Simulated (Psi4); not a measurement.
# UB3LYP/aug-cc-pVDZ (density fitting, sweep point 4) run of H3OSiZn (SMILES [SiH3][O][Zn])

We compute energy and gradient of H3OSiZn. The job is set up through a Python script.

The results are computed with Psi4 1.11.

## 1. The molecule

The species is H3OSiZn (6 atoms), typed as a doublet with charge 0. SMILES: `[SiH3][O][Zn]`. The coordinates come from a PBE0-D4/def2-TZVP relaxation.

Bond lengths: Si1–O2 1.622 Å, O2–Zn3 1.810 Å, Si1–H4 1.493 Å, Si1–H5 1.489 Å, Si1–H6 1.493 Å. Angles: Si1–O2–Zn3 143.1°, O2–Si1–H4 112.0°, O2–Si1–H5 109.6°, O2–Si1–H6 112.0°, H4–Si1–H5 108.0°, H4–Si1–H6 107.0°, H5–Si1–H6 108.0°.

## 2. Energy and gradient at UB3LYP/aug-cc-pVDZ (density fitting, sweep point 4)

h3osizn.py

```python
import psi4

psi4.set_memory(1600000000)
psi4.set_num_threads(1)
psi4.set_output_file('h3osizn.out', False)

mol = psi4.geometry("""
0 2
Si     0.155600     0.509800     0.020700
O      0.128100    -1.055700    -0.403800
Zn    -0.754100    -2.612600    -0.134500
H     -1.122100     1.204100    -0.319500
H      1.261400     1.202900    -0.696400
H      0.373300     0.687500     1.487400
symmetry c1
""")

psi4.set_options({
    'basis': 'aug-cc-pVDZ',
    'reference': 'uks',
    'scf_type': 'df',
    'guess': 'huckel',
})

e_tot, wfn = psi4.gradient('b3lyp', return_wfn=True)
print('gradient / Eh bohr^-1')
print(e_tot.np.round(6))
print(f'energy = {wfn.energy():.10f} Eh')
for k, v in sorted(psi4.core.scalar_variables().items()):
    print(f'{k:45s} {v:18.10f}')
```

Started as:

```sh
$ python h3osizn.py
```

h3osizn.out:

```text
Psi4 1.11 release

gradient() will perform analytic gradient computation.

   => Loading Basis Set <=

    Name: AUG-CC-PVDZ
    Role: ORBITAL
    Keyword: BASIS

         ---------------------------------------------------------
                                   SCF
                              UKS Reference
                        1 Threads,   1525 MiB Core
         ---------------------------------------------------------

  ==> Geometry <==

    Molecular point group: c1
    Full point group: C1

    Geometry (in Angstrom), charge = 0, multiplicity = 2:

       Center              X                  Y                   Z               Mass
    ------------   -----------------  -----------------  -----------------  -----------------
         SI           0.527837080929     2.011053724205     0.146938202659    27.976926534650
         O            0.500337080929     0.445553724205    -0.277561797341    15.994914619570
         ZN          -0.381862919071    -1.111346275795    -0.008261797341    63.929142010000
         H           -0.749862919071     2.705353724205    -0.193261797341     1.007825032230
         H            1.633637080929     2.704153724205    -0.570161797341     1.007825032230
         H            0.745537080929     2.188753724205     1.613638202659     1.007825032230

  Running in c1 symmetry.

  Rotational constants: A =      1.74241  B =      0.07087  C =      0.06974 [cm^-1]
  Rotational constants: A =  52236.25801  B =   2124.73591  C =   2090.79048 [MHz]
  Nuclear repulsion =  207.385362436577566

  Charge       = 0
  Multiplicity = 2
  Electrons    = 55
  Nalpha       = 28
  Nbeta        = 27

  ==> Algorithm <==

  SCF Algorithm Type is DF.
  DIIS enabled.
  MOM disabled.
  Fractional occupation disabled.
  Guess Type is HUCKEL.
  Energy threshold   = 1.00e-08
  Density threshold  = 1.00e-08
  Integral threshold = 1.00e-12

  ==> Primary Basis <==

[... 111 lines left out ...]
                           Total Energy        Delta E     RMS |[F,P]|
[... 3 lines left out ...]
   @DF-UKS iter   3: -2145.53129784966586   -6.62553e+01   7.18526e-03 ADIIS/DIIS
[... 2 lines left out ...]
   @DF-UKS iter   6: -2146.04109255297317   -3.38777e-02   6.57606e-04 ADIIS/DIIS
[... 2 lines left out ...]
   @DF-UKS iter   9: -2146.04453435169671   -2.26944e-05   1.43615e-05 DIIS
[... 2 lines left out ...]
   @DF-UKS iter  12: -2146.04453802861099   -5.04178e-08   3.08710e-07 DIIS
[... 2 lines left out ...]
   @DF-UKS iter  15: -2146.04453803140223   -1.72804e-11   9.14930e-09 DIIS
[... 10 lines left out ...]
   @S^2 Expected:                7.500000000E-01
[... 2 lines left out ...]
   @S   Observed:                5.000000000E-01
[... 49 lines left out ...]
    Nuclear Repulsion Energy =            207.3853624365775659
[... 2 lines left out ...]
    DFT Exchange-Correlation Energy =     -82.0567257486379589
[... 2 lines left out ...]
    Total Energy =                      -2146.0445380314026806
[... 25 lines left out ...]
 Dipole Z            :         -0.7198154            0.8295919            0.1097765
[... 38 lines left out ...]
  ==> DFJKGrad: Density-Fitted SCF Gradients <==

    Gradient:                    1
    J tasked:                  Yes
    K tasked:                  Yes
    wK tasked:                  No
    Integrals threads:           1
    Memory [MiB]:             1144
    Schwarz Cutoff:          1E-12
    Fitting Condition:       1E-10

   => Auxiliary Basis Set <=

  Basis Set: (AUG-CC-PVDZ AUX)
    Blend: AUG-CC-PVDZ-JKFIT + DEF2-UNIVERSAL-JKFIT
    Number of shells: 162
    Number of basis functions: 574
    Number of Cartesian functions: 733
    Spherical Harmonics?: true
    Max angular momentum: 6

  ==> DFT Potential <==

   => LibXC <=

    Version 7.1.2

   => Composite Functional: B3LYP <=

    B3LYP Hyb-GGA Exchange-Correlation Functional

    Deriv               =              1
    GGA                 =           TRUE
    Meta                =          FALSE

    Exchange Hybrid     =           TRUE
    MP2 Hybrid          =          FALSE

   => Exchange Functionals <=

    0.0800   Slater exchange
    0.7200         Becke 88

   => Exact (HF) Exchange <=

    0.2000               HF

   => Correlation Functionals <=

    0.1900   Vosko, Wilk & Nusair (VWN5_RPA)
    0.8100   Lee, Yang & Parr

   => LibXC Density Thresholds  <==

    XC_HYB_GGA_XC_B3LYP:  1.00E-15

   => Molecular Quadrature <=

    Radial Scheme          =       TREUTLER
    Pruning Scheme         =           NONE
    Nuclear Scheme         =       TREUTLER

    Blocking Scheme        =         OCTREE
    BS radius alpha        =              1
    Pruning alpha          =              1
    Radial Points          =             75
    Spherical Points       =            302
    Total Points           =         131987
    Total Blocks           =           1067
    Max Points             =            256
    Max Functions          =            136
    Weights Tolerance      =       1.00E-15

  -Total Gradient:
     Atom            X                  Y                   Z
    ------   -----------------  -----------------  -----------------
       1        0.000187680867    -0.029493857633    -0.008582182146
       2       -0.001421474813     0.029087282267     0.009459568693
       3        0.001827303605     0.003065951130    -0.000605731992
       4        0.002560357659    -0.001284894397     0.000833856394
       5       -0.002386160469    -0.001024886970     0.001681816238
       6       -0.000549439281    -0.000208372980    -0.002923938972

	total time  =         16 seconds =       0.27 minutes
```

On the terminal:

```text
gradient / Eh bohr^-1
[[ 0.000188 -0.029494 -0.008582]
 [-0.001421  0.029087  0.00946 ]
 [ 0.001827  0.003066 -0.000606]
 [ 0.00256  -0.001285  0.000834]
 [-0.002386 -0.001025  0.001682]
 [-0.000549 -0.000208 -0.002924]]
energy = -2146.0445380314 Eh
CURRENT ENERGY                                  -2146.0445380314
CURRENT REFERENCE ENERGY                        -2146.0445380314
DD SOLVATION ENERGY                                 0.0000000000
DFT FUNCTIONAL TOTAL ENERGY                     -2146.0445380314
DFT TOTAL ENERGY                                -2146.0445380314
DFT VV10 ENERGY                                     0.0000000000
DFT XC ENERGY                                     -82.0567257486
GRID ELECTRONS ALPHA                               28.0000046370
GRID ELECTRONS BETA                                27.0000041523
GRID ELECTRONS TOTAL                               55.0000087893
NUCLEAR REPULSION ENERGY                          207.3853624366
ONE-ELECTRON ENERGY                             -3402.6695685298
PCM POLARIZATION ENERGY                             0.0000000000
PE ENERGY                                           0.0000000000
SCF ITERATION ENERGY                            -2146.0445380314
SCF ITERATIONS                                     15.0000000000
SCF TOTAL ENERGY                                -2146.0445380314
TWO-ELECTRON ENERGY                              1131.2963938104
XC GRID RADIAL POINTS                              75.0000000000
XC GRID SPHERICAL POINTS                          302.0000000000
XC GRID TOTAL POINTS                           131987.0000000000
```

It took 52 s on 1 thread of Intel Xeon Platinum 8375C at 2.90GHz (Ice Lake), shared host; peak memory 1.3 GiB.

## 3. Outcome

At UB3LYP/aug-cc-pVDZ (density fitting, sweep point 4):

```
                          quantity           value
                      total energy  -2146.04454 Eh
                     dipole moment          2.59 D
HOMO energy (highest over α and β)        -6.44 eV
 LUMO energy (lowest over α and β)        -4.00 eV
                              ⟨S²⟩           0.752
          largest force on an atom      1.580 eV/Å
```

What this shows: The largest force is 1.58 eV/Å: the shape isn't a stationary point for this species at this level.
